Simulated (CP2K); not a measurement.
# B3PH6 (SMILES BP(B)B) at AM1

Aim: the vertical ionisation energy of B3PH6 at AM1, from 2 runs. 

The results are computed with CP2K 2026.2.

5 further runs of the same task are left out: 1 that didn't finish, 4 set aside as unsound or not needed.

## 1. The structure to begin with

The species is B3PH6 (10 atoms), meant as a singlet with charge 0. SMILES: `BP(B)B`. The coordinates come from a GFN2-xTB relaxation.

Bond lengths: B1–P2 1.822 Å, P2–B3 1.822 Å, P2–B4 1.821 Å, B1–H5 1.170 Å, B1–H6 1.169 Å, B3–H7 1.170 Å, B3–H8 1.169 Å, B4–H9 1.170 Å, B4–H10 1.170 Å. Some angles: B1–P2–B3 120.0°, B1–P2–B4 120.0°, B3–P2–B4 120.0°, P2–B1–H5 120.0°, P2–B1–H6 120.2°, P2–B3–H7 120.2°, P2–B3–H8 120.0°, P2–B4–H9 120.1°, P2–B4–H10 120.1°, H5–B1–H6 119.8°.

## 2. Energy and gradient at AM1

Input file molecule.xyz:

```xyz
10

B     -1.723200    -0.026900    -0.590170
P      0.000460    -0.001380    -0.000500
B      1.269060     0.914680    -0.933440
B      0.453890    -0.887210     1.524840
H     -2.014710     0.540090    -1.570820
H     -2.539700    -0.615390     0.005320
H      2.376550     0.934060    -0.556470
H      0.978570     1.482320    -1.913510
H     -0.360010    -1.472900     2.126880
H      1.559090    -0.867360     1.907880
```

Input file job.inp:

```
&GLOBAL
    PROJECT job
    RUN_TYPE ENERGY_FORCE
    PRINT_LEVEL MEDIUM
&END GLOBAL
&FORCE_EVAL
    METHOD Quickstep
    &DFT
        &QS
            METHOD AM1
            EPS_DEFAULT 1.0E-10
            &SE
                &COULOMB
                    CUTOFF [angstrom] 50
                    RC_RANGE [angstrom] 0
                &END COULOMB
                &EXCHANGE
                    CUTOFF [angstrom] 50
                    RC_RANGE [angstrom] 0
                &END EXCHANGE
            &END SE
        &END QS
        ! isolated system
        &POISSON
            PERIODIC NONE
            POISSON_SOLVER ANALYTIC
        &END POISSON
        ! SCF settings
        &SCF
            SCF_GUESS ATOMIC
            EPS_SCF 1.0E-06
            MAX_SCF 30
            &OT
                MINIMIZER CG
                PRECONDITIONER FULL_ALL
            &END OT
            &OUTER_SCF
                EPS_SCF 1.0E-06
                MAX_SCF 5
            &END OUTER_SCF
        &END SCF
        ! extra output
        &PRINT
            &MOMENTS
                PERIODIC F
                REFERENCE COM
                MAX_MOMENT 1
            &END MOMENTS
            &MO_CUBES
                NLUMO 1
                NHOMO -1
                WRITE_CUBE F
            &END MO_CUBES
            &HIRSHFELD OFF
            &END HIRSHFELD
        &END PRINT
    &END DFT
    ! atoms, cell and kinds
    &SUBSYS
        &CELL
            ABC 16.9 15 16
            PERIODIC NONE
        &END CELL
        &TOPOLOGY
            COORD_FILE_NAME molecule.xyz
            COORD_FILE_FORMAT XYZ
            &CENTER_COORDINATES
            &END CENTER_COORDINATES
        &END TOPOLOGY
    &END SUBSYS
    ! extra output
    &PRINT
        &FORCES ON
        &END FORCES
    &END PRINT
&END FORCE_EVAL
```

Run with:

```sh
$ OMP_NUM_THREADS=1 cp2k.psmp job.inp > job.out
```

What it wrote:

```text
CP2K| version string:                                       CP2K version 2026.2
[...]
 GLOBAL| Method name                                                        CP2K
[...]
 GLOBAL| Run type                                                   ENERGY_FORCE
[...]
                             - Atoms:                                         10
[...]
                             - Spherical basis functions:                     22
[...]
 Number of electrons:                                                         20
[...]
     1 OT CG       0.15E+00    0.0     0.35818795       -11.0117974769 -1.10E+01
[...]
     6 OT CG       0.43E+00    0.0     0.00000034       -15.3216334026 -1.42E-10
  *** SCF run converged in     6 steps ***
  Core-core repulsion energy [eV]:                            917.50142662263647
  Core Hamiltonian energy [eV]:                              -583.99517575423101
  Two-electron integral energy [eV]:                        -1500.85819739352632
  Electronic energy [eV]:                                   -1334.42427445099406
  Total energy [eV]:                                         -416.92284782835770
  Atomic reference energy [eV]:                               418.45388131533963
  Heat of formation [kcal/mol]:                                35.30647375611102
[...]
 SE_DIPOLE| Moment [Debye]          0.00423591      -0.01299289      -0.00796730
 SE_DIPOLE| Derivative [a.u.]       0.00000000       0.00000000       0.00000000
 *** WARNING in qs_scf_post_se.F:140 :: Printing of MO cube files not ***
 *** implemented for Semi-Empirical method.                           ***
 ENERGY| Total FORCE_EVAL ( QS ) energy [hartree]            -15.321633402633292
 FORCES| Atomic forces [hartree/bohr]
 FORCES|   Atom     x               y               z               |f|
 FORCES|      1  2.15255193E-02  8.07381721E-05  6.85542609E-03   2.25909577E-02
 FORCES|      2 -1.09796554E-04  1.27658071E-04  3.77932197E-05   1.72569388E-04
 FORCES|      3 -1.53501397E-02 -1.15837571E-02  1.16694112E-02   2.24941186E-02
 FORCES|      4 -5.45403366E-03  1.12351147E-02 -1.85164243E-02   2.23345529E-02
 FORCES|      5  1.08011790E-02  9.68815376E-03 -1.05238806E-02   1.79242254E-02
 FORCES|      6  2.21678562E-03 -9.28357906E-03  1.53524329E-02   1.80775047E-02
 FORCES|      7  6.25578581E-03 -7.95165289E-03  1.46351479E-02   1.77918856E-02
 FORCES|      8 -1.63119423E-02  1.22164292E-03 -7.73017540E-03   1.80921940E-02
 FORCES|      9 -1.73926289E-02 -1.71267186E-03 -4.06659285E-03   1.79436329E-02
 FORCES|     10  1.38192713E-02  8.17835329E-03 -7.71313814E-03   1.78143263E-02
 FORCES| Sum     2.08166817E-16 -2.70616862E-16 -7.63278329E-17
 FORCES| Total atomic force                                       3.49846892E-16
[...]
```

Wall time 2.1 s (1 thread of Intel Xeon Platinum 8375C at 2.90GHz (Ice Lake), shared host); peak memory 0.19 GiB.

## 3. The doublet cation at the same level

molecule.xyz is that of step 2.

Input file molecule.inp:

```
&GLOBAL
  PROJECT_NAME molecule
  RUN_TYPE ENERGY_FORCE
  PRINT_LEVEL MEDIUM
&END GLOBAL

&FORCE_EVAL
  METHOD Quickstep
  &DFT
    CHARGE 1
    MULTIPLICITY 2
    SPIN_POLARIZED T
    &QS
      METHOD AM1
      EPS_DEFAULT 1.0E-10
      &SE
        &COULOMB
          CUTOFF [angstrom] 50
          RC_RANGE [angstrom] 0
        &END COULOMB
        &EXCHANGE
          CUTOFF [angstrom] 50
          RC_RANGE [angstrom] 0
        &END EXCHANGE
      &END SE
    &END QS
    &POISSON
      PERIODIC NONE
      POISSON_SOLVER ANALYTIC
    &END POISSON
    &SCF
      SCF_GUESS ATOMIC
      EPS_SCF 1.0E-06
      MAX_SCF 150
      &DIAGONALIZATION
        ALGORITHM STANDARD
      &END DIAGONALIZATION
      &MIXING
        METHOD DIRECT_P_MIXING
        ALPHA 0.4
      &END MIXING
    &END SCF
    &PRINT
      &MOMENTS
        PERIODIC F
        REFERENCE COM
        MAX_MOMENT 1
      &END MOMENTS
      &MO ON
        ENERGIES T
        OCCUPATION_NUMBERS T
        NDIGITS 6
        &EACH
          QS_SCF 0
        &END EACH
        ADD_LAST NUMERIC
      &END MO
      &HIRSHFELD OFF
      &END HIRSHFELD
    &END PRINT
  &END DFT
  &SUBSYS
    &CELL
      ABC [angstrom] 16.9 15 16
      PERIODIC NONE
    &END CELL
    &TOPOLOGY
      COORD_FILE_NAME molecule.xyz
      COORD_FILE_FORMAT XYZ
      &CENTER_COORDINATES
      &END CENTER_COORDINATES
    &END TOPOLOGY
  &END SUBSYS
  &PRINT
    &FORCES ON
    &END FORCES
  &END PRINT
&END FORCE_EVAL
```

Run with:

```sh
$ OMP_NUM_THREADS=1 cp2k.psmp -i molecule.inp > molecule.out 2>&1
```

What it wrote:

```text
CP2K| version string:                                       CP2K version 2026.2
[...]
 GLOBAL| Method name                                                        CP2K
[...]
 GLOBAL| Run type                                                   ENERGY_FORCE
[...]
                             - Atoms:                                         10
[...]
                             - Spherical basis functions:                     22
[...]
 Number of electrons:                                                         10
[...]
     1 P_Mix/Diag. 0.40E+00    0.0     0.39222911        -9.6118457862 -9.61E+00
[...]
    17 DIIS/Diag.  0.10E-06    0.0     0.00000084       -14.9798450369 -7.81E-12
  *** SCF run converged in    17 steps ***
  Core-core repulsion energy [eV]:                            917.50142662263647
  Core Hamiltonian energy [eV]:                              -556.11898160236706
  Two-electron integral energy [eV]:                        -1538.00951686292751
  Electronic energy [eV]:                                   -1325.12374003383093
  Total energy [eV]:                                         -407.62231341119445
  Atomic reference energy [eV]:                               418.45388131533963
  Heat of formation [kcal/mol]:                               249.78190953817619
[...]
 SE_DIPOLE| Moment [Debye]          0.00175829      -0.00689479      -0.00478697
 SE_DIPOLE| Derivative [a.u.]       0.00000000       0.00000000       0.00000000
 ENERGY| Total FORCE_EVAL ( QS ) energy [hartree]            -14.979845036914909
 FORCES| Atomic forces [hartree/bohr]
 FORCES|   Atom     x               y               z               |f|
 FORCES|      1 -1.69431977E-02 -4.87457942E-04 -6.30077833E-03   1.80834004E-02
 FORCES|      2 -1.24121080E-04  1.61549827E-04  1.88707063E-05   2.04598369E-04
 FORCES|      3  1.29858590E-02  8.81168303E-03 -9.18453261E-03   1.81833421E-02
 FORCES|      4  4.70144734E-03 -8.66104895E-03  1.54786023E-02   1.83495097E-02
 FORCES|      5  1.35662951E-02  1.10488535E-02 -1.16212303E-02   2.10041548E-02
 FORCES|      6  3.74486431E-03 -1.05889961E-02  1.79210126E-02   2.11497882E-02
 FORCES|      7  6.29795572E-03 -9.69521101E-03  1.73888539E-02   2.08814176E-02
 FORCES|      8 -1.95154371E-02  6.98795043E-04 -8.14925729E-03   2.11601275E-02
 FORCES|      9 -2.01826955E-02 -1.30286565E-03 -5.70604648E-03   2.10142243E-02
 FORCES|     10  1.54690299E-02  1.00146983E-02 -9.84549441E-03   2.08930331E-02
 FORCES| Sum     1.80411242E-16  2.60208521E-16  1.56125113E-16
 FORCES| Total atomic force                                       3.53032210E-16
[...]
```

It took 1.2 s on 1 thread of Intel Xeon Platinum 8375C at 2.90GHz (Ice Lake), shared host; peak memory 0.18 GiB.

## 4. Results

At AM1:

```
                                                 quantity           value
                              singlet B3PH6: total energy    -15.32163 Eh
                             singlet B3PH6: dipole moment          0.02 D
 singlet B3PH6: heat of formation at this unrelaxed shape   35.3 kcal/mol
                  singlet B3PH6: largest force on an atom      1.162 eV/Å
                             doublet cation: total energy    -14.97985 Eh
       doublet cation: HOMO energy (highest over α and β)       -16.33 eV
doublet cation: heat of formation at this unrelaxed shape  249.8 kcal/mol
                 doublet cation: largest force on an atom      1.088 eV/Å
       vertical ionisation energy (to the doublet cation)        9.301 eV
```

Removing an electron at fixed nuclei costs 9.30 eV (214 kcal/mol). The largest force (singlet B3PH6) is 1.16 eV/Å: the shape isn't a stationary point for this species at this level.
